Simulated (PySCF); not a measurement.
# C₄H₅BrO: NMR shifts, electronic excitations and K edges in gas and solvents, part 2 of 2

PySCF 2.14.0. Atoms count from 0.

**6. TDDFT and polarisability: CAM-B3LYP/def2-SVPD in dimethylsulfoxide**

Job settings and geometry (Å):

```
{"job": {"kind": "uv", "xc": "CAM-B3LYP", "basis": "def2-SVPD", "solvent": "dimethylsulfoxide", "nstates": 6, "ntriplets": 0}, "charge": 0, "multiplicity": 1}
C     -2.219542    -0.680620    -0.416920
C     -0.936449    -0.375630    -0.582269
O     -0.135180    -0.101946     0.488966
C      1.180480     0.099814     0.319884
C      1.830130     1.120426     0.874649
Br     2.102469    -1.241572    -0.673159
H     -2.663534    -0.737863     0.578868
H     -2.842414    -0.873774    -1.289998
H     -0.448857    -0.312165    -1.559792
H      2.912640     1.205859     0.802091
H      1.258464     1.868555     1.426960
```

Level: TDDFT CAM-B3LYP/def2-SVPD, vertical, IEF-PCM dimethylsulfoxide (non-equilibrium linear response), core orbitals frozen in the response.

The log of the run:

```text
coarse grid: 45592 points
cycle   1  E = -2804.2197288384  dE = -1.498e-01  |g| = 5.887e-01  |ddm| = 5.306e+00
cycle   2  E = -2804.1984037123  dE =  2.133e-02  |g| = 6.965e-01  |ddm| = 1.745e+00
cycle   3  E = -2804.2968184177  dE = -9.841e-02  |g| = 4.350e-02  |ddm| = 1.001e+00
cycle   4  E = -2804.2972669831  dE = -4.486e-04  |g| = 2.274e-02  |ddm| = 1.012e-01
cycle   5  E = -2804.2973723567  dE = -1.054e-04  |g| = 9.047e-03  |ddm| = 4.789e-02
cycle   6  E = -2804.2973913485  dE = -1.899e-05  |g| = 2.410e-03  |ddm| = 1.392e-02
cycle   7  E = -2804.2973927642  dE = -1.416e-06  |g| = 9.084e-04  |ddm| = 4.694e-03
final grid: 95976 points
cycle   8  E = -2804.2973556649  dE = -6.749e-08  |g| = 1.045e-03  |ddm| = 3.934e-03
cycle   9  E = -2804.2973555492  dE =  1.157e-07  |g| = 1.318e-03  |ddm| = 2.738e-03
cycle  10  E = -2804.2973559103  dE = -3.611e-07  |g| = 1.006e-04  |ddm| = 1.398e-03
cycle  11  E = -2804.2973559126  dE = -2.262e-09  |g| = 2.446e-05  |ddm| = 1.542e-04
cycle  12  E = -2804.2973559132  dE = -6.448e-10  |g| = 1.355e-05  |ddm| = 1.422e-04
converged SCF energy = -2804.2973559132

Static polarisability (au): isotropic 107.364, principal 75.896 111.912 134.283

Singlet excitations
state   eV       nm        f      main configurations
  1   5.4588    227.1   0.02098   H->L 0.68, H-1->L 0.21
  2   6.0494    205.0   0.50914   H->L+1 0.92
  3   6.4204    193.1   0.15356   H-1->L 0.52, H->L 0.20, H->L+3 0.08
  4   6.6926    185.3   0.00171   H-2->L 0.80
  5   6.7695    183.2   0.06454   H-1->L+1 0.47, H->L+3 0.26, H->L+2 0.14
  6   6.8652    180.6   0.18659   H-1->L+1 0.35, H->L+2 0.33, H->L+3 0.13
```

It took 57 s on 1 thread of AMD EPYC, shared host; peak memory 0.87 GiB.

This run: HOMO -8.26 eV, LUMO 0.56 eV; lowest singlet 5.46 eV.

**7. Ultraviolet spectrum: CAM-B3LYP/def2-SVPD in tetrahydrofuran**

Settings changed since step 6:

```diff
@@ -1,2 +1,2 @@
-{"job": {"kind": "uv", "xc": "CAM-B3LYP", "basis": "def2-SVPD", "solvent": "dimethylsulfoxide", "nstates": 6, "ntriplets": 0}, "charge": 0, "multiplicity": 1}
+{"job": {"kind": "uv", "xc": "CAM-B3LYP", "basis": "def2-SVPD", "solvent": "tetrahydrofuran", "nstates": 6, "ntriplets": 0}, "charge": 0, "multiplicity": 1}
 C     -2.219542    -0.680620    -0.416920
```

Level: TDDFT CAM-B3LYP/def2-SVPD, vertical, IEF-PCM tetrahydrofuran (non-equilibrium linear response), core orbitals frozen in the response.

The log of the run:

```text
coarse grid: 45592 points
cycle   1  E = -2804.2186021266  dE = -1.487e-01  |g| = 5.903e-01  |ddm| = 5.305e+00
cycle   2  E = -2804.1954759394  dE =  2.313e-02  |g| = 7.032e-01  |ddm| = 1.751e+00
cycle   3  E = -2804.2959217891  dE = -1.004e-01  |g| = 4.462e-02  |ddm| = 1.001e+00
cycle   4  E = -2804.2963809113  dE = -4.591e-04  |g| = 2.416e-02  |ddm| = 1.051e-01
cycle   5  E = -2804.2964982072  dE = -1.173e-04  |g| = 9.643e-03  |ddm| = 4.828e-02
cycle   6  E = -2804.2965191210  dE = -2.091e-05  |g| = 2.525e-03  |ddm| = 1.473e-02
cycle   7  E = -2804.2965206632  dE = -1.542e-06  |g| = 9.026e-04  |ddm| = 4.756e-03
final grid: 95976 points
cycle   8  E = -2804.2964835200  dE = -7.835e-08  |g| = 9.975e-04  |ddm| = 4.043e-03
cycle   9  E = -2804.2964834291  dE =  9.084e-08  |g| = 1.231e-03  |ddm| = 2.730e-03
cycle  10  E = -2804.2964837523  dE = -3.232e-07  |g| = 8.826e-05  |ddm| = 1.389e-03
cycle  11  E = -2804.2964837541  dE = -1.807e-09  |g| = 2.760e-05  |ddm| = 1.443e-04
cycle  12  E = -2804.2964837547  dE = -5.771e-10  |g| = 1.298e-05  |ddm| = 1.305e-04
converged SCF energy = -2804.2964837547

Static polarisability (au): isotropic 101.427, principal 70.590 105.571 128.120

Singlet excitations
state   eV       nm        f      main configurations
  1   5.4558    227.3   0.01977   H->L 0.67, H-1->L 0.21
  2   6.0599    204.6   0.49414   H->L+1 0.92
  3   6.4172    193.2   0.14638   H-1->L 0.52, H->L 0.20
  4   6.6800    185.6   0.00116   H-2->L 0.80
  5   6.7718    183.1   0.06949   H-1->L+1 0.48, H->L+3 0.25, H->L+2 0.14
  6   6.8646    180.6   0.17639   H-1->L+1 0.34, H->L+2 0.33, H->L+3 0.14
```

Wall time 48 s (1 thread of AMD EPYC, shared host); peak memory 0.87 GiB.

In short: HOMO -8.25 eV, LUMO 0.56 eV; lowest singlet 5.46 eV.

**8. K-edge absorption: BHandHLYP/def2-SVPD+aug-pcX-1+pcseg-1**

Settings changed since step 7:

```diff
@@ -1,2 +1,2 @@
-{"job": {"kind": "uv", "xc": "CAM-B3LYP", "basis": "def2-SVPD", "solvent": "tetrahydrofuran", "nstates": 6, "ntriplets": 0}, "charge": 0, "multiplicity": 1}
+{"job": {"kind": "xas", "xc": "BHandHLYP", "basis": {"default": "aug-pcX-1", "H": "pcseg-1", "Br": "def2-SVPD"}}, "charge": 0, "multiplicity": 1}
 C     -2.219542    -0.680620    -0.416920
```

Level: core-valence-separated TDA BHandHLYP/aug-pcX-1 H:pcseg-1 Br:def2-SVPD, K edges, non-relativistic, gas phase.

The log of the run:

```text
coarse grid: 45592 points
cycle   1  E = -2804.1895487662  dE = -9.909e-02  |g| = 5.716e-01  |ddm| = 4.341e+00
cycle   2  E = -2804.1765651049  dE =  1.298e-02  |g| = 6.481e-01  |ddm| = 1.195e+00
cycle   3  E = -2804.2600670931  dE = -8.350e-02  |g| = 6.247e-02  |ddm| = 6.790e-01
cycle   4  E = -2804.2607912388  dE = -7.241e-04  |g| = 4.737e-02  |ddm| = 1.190e-01
cycle   5  E = -2804.2612456246  dE = -4.544e-04  |g| = 8.075e-03  |ddm| = 4.922e-02
cycle   6  E = -2804.2612601980  dE = -1.457e-05  |g| = 2.401e-03  |ddm| = 1.265e-02
cycle   7  E = -2804.2612615522  dE = -1.354e-06  |g| = 9.119e-04  |ddm| = 3.402e-03
final grid: 95976 points
cycle   8  E = -2804.2612405288  dE = -4.990e-08  |g| = 9.378e-04  |ddm| = 3.486e-03
cycle   9  E = -2804.2612404510  dE =  7.782e-08  |g| = 1.146e-03  |ddm| = 2.270e-03
cycle  10  E = -2804.2612407506  dE = -2.996e-07  |g| = 6.439e-05  |ddm| = 1.234e-03
cycle  11  E = -2804.2612407517  dE = -1.135e-09  |g| = 4.582e-05  |ddm| = 9.886e-05
cycle  12  E = -2804.2612407522  dE = -5.234e-10  |g| = 1.130e-05  |ddm| = 7.943e-05
converged SCF energy = -2804.2612407522

C K edge
   eV          f      from atoms
  282.774   0.05482   C0
  282.794   0.05577   C4
  284.340   0.06835   C1
  285.341   0.06973   C3
  285.505   0.01125   C4
  285.765   0.01020   C0
  285.984   0.06302   C3
  286.096   0.00676   C4
  286.191   0.02479   C0
  286.786   0.00019   C0
  286.878   0.01997   C4
  287.128   0.00286   C0
  287.223   0.00512   C0
  287.382   0.00257   C0
  287.423   0.00691   C4
  287.534   0.00219   C0
  287.681   0.00458   C4
  287.685   0.03847   C1
  287.809   0.00042   C4
  287.883   0.01095   C1

O K edge
   eV          f      from atoms
  533.959   0.01500   O2
  534.336   0.00149   O2
  534.658   0.02030   O2
  535.590   0.00390   O2
  536.047   0.01564   O2
  536.346   0.00588   O2
  536.559   0.00064   O2
  536.836   0.00424   O2
```

Run time: 34 s. Hardware: 1 thread of AMD EPYC, shared host; peak memory 0.93 GiB.

**9. Comparing the runs: NMR shifts**

Shifts (ppm) of some atoms, chosen among heavy atoms and hydrogens apart, with basis size and wall time:

| run | C3 | C1 | C4 | C0 | H9 | H7 | O2 | functions | time |
| --- | --- | --- | --- | --- | --- | --- | --- | --- | --- |
| PBE0/pcSseg-1 in dimethylsulfoxide | 157.8 | 155.7 | 110.0 | 102.0 | 5.23 | 4.85 | 214.2 | 151 | 40 s |
| PBE0/pcSseg-1 in tetrahydrofuran | 157.8 | 155.3 | 109.4 | 101.8 | 5.18 | 4.80 | 213.7 | 151 | 32 s |

The continuum's effect on the ground state:

| solvent | ε | polarisation energy (Eh) | μ (D) |
| --- | --- | --- | --- |
| tetrahydrofuran | 7.43 | -0.0045 | 1.19 |
| dimethylsulfoxide | 46.83 | -0.0056 | 1.25 |

**10. Run by run: electronic excitations**

Excitations and ground-state properties, with basis size and wall time:

| run | lowest singlet (eV) | brightest (eV) | f | gap (eV) | α (Å³) | μ (D) | functions | time |
| --- | --- | --- | --- | --- | --- | --- | --- | --- |
| CAM-B3LYP/def2-SVPD | 5.45 | 6.17 | 0.365 | 8.81 | 11.69 | 0.90 | 184 | 66 s |
| CAM-B3LYP/def2-SVPD in dimethylsulfoxide | 5.46 | 6.05 | 0.509 | 8.82 | 15.91 | 1.24 | 184 | 57 s |
| CAM-B3LYP/def2-SVPD in tetrahydrofuran | 5.46 | 6.06 | 0.494 | 8.82 | 15.03 | 1.17 | 184 | 48 s |

The continuum's effect on the ground state:

| solvent | ε | polarisation energy (Eh) | μ (D) |
| --- | --- | --- | --- |
| tetrahydrofuran | 7.43 | -0.0042 | 1.17 |
| dimethylsulfoxide | 46.83 | -0.0053 | 1.24 |

**11. Outcome**

This closing draws on all 2 parts.

| quantity | value |
| --- | --- |
| point group | C1 |
| rotational constants (main isotopes) | 3.93, 1.47, 1.10 GHz |
| 13C shifts against TMS (PBE0/pcSseg-1, dimethylsulfoxide) | 157.8, 155.7, 110.0, 102.0 ppm |
| 1H shifts against TMS (PBE0/pcSseg-1, dimethylsulfoxide) | 6.69, 5.50, 5.23, 5.01, 4.85 ppm |
| 17O shifts against H2O (PBE0/pcSseg-1, dimethylsulfoxide) | 214.2 ppm |
| shieldings of Br (PBE0/pcSseg-1, dimethylsulfoxide) | Br5 1996.9 ppm |
| lowest singlet (CAM-B3LYP/def2-SVPD) | 5.45 eV (227 nm), f = 0.012 |
| brightest single state of those computed | state 2, 6.17 eV, f = 0.365 |
| C K edge | first line 282.77 eV, strongest 285.34 eV (f = 0.070) |
| O K edge | first line 533.96 eV, strongest 534.66 eV (f = 0.020) |
| range of the shift of C4 | 109.4 to 110.0 ppm |
| range of the lowest singlet | 5.45 to 5.46 eV |

In words: The start of the PBE0/def2-SVP relaxation was shaken at random by about 0.01 Å, so part of the energy gained, and of the first lengths quoted, undoes that. The optimisation took 10 steps and gained 0.179 eV; among the close pairs (by a distance rule), O2–C3 changed most, from 1.388 to 1.342 Å. At PBE0/pcSseg-1: The widest tensor belongs to Br5: span 1479 ppm, with a paramagnetic part of -1125 ppm. The first singlet state (HOMO→LUMO 0.65, HOMO−1→LUMO 0.22) lies at 5.45 eV and is weak; of the 6 states computed, the strongest absorption comes from state 2 at 6.17 eV (the last state computed absorbs too, and its partners may lie past the list). At the O edge the strongest single line lifts a 1s electron of O2 into several orbitals, led by LUMO+5 (weight 0.47), 0.7 eV above the first line. Absolute edge energies from this method are off by several eV; spacings are better. Among the atoms with a shift in every run: Across the 2 runs the shift of C4 moves most, between 109.4 (PBE0/pcSseg-1 in tetrahydrofuran) and 110.0 ppm (PBE0/pcSseg-1 in dimethylsulfoxide). Part of that comes from the computed reference. Each shift counts from a reference computed in the same medium, and that reference moves with the solvent too, so shifts and shieldings show the solvent's effect differently. The continuum holds electrostatics alone: no hydrogen bonds to the solvent, and the gas-phase geometry is kept. Spin-orbit coupling is left out, which matters for shieldings and couplings at and beside the heavy atoms.
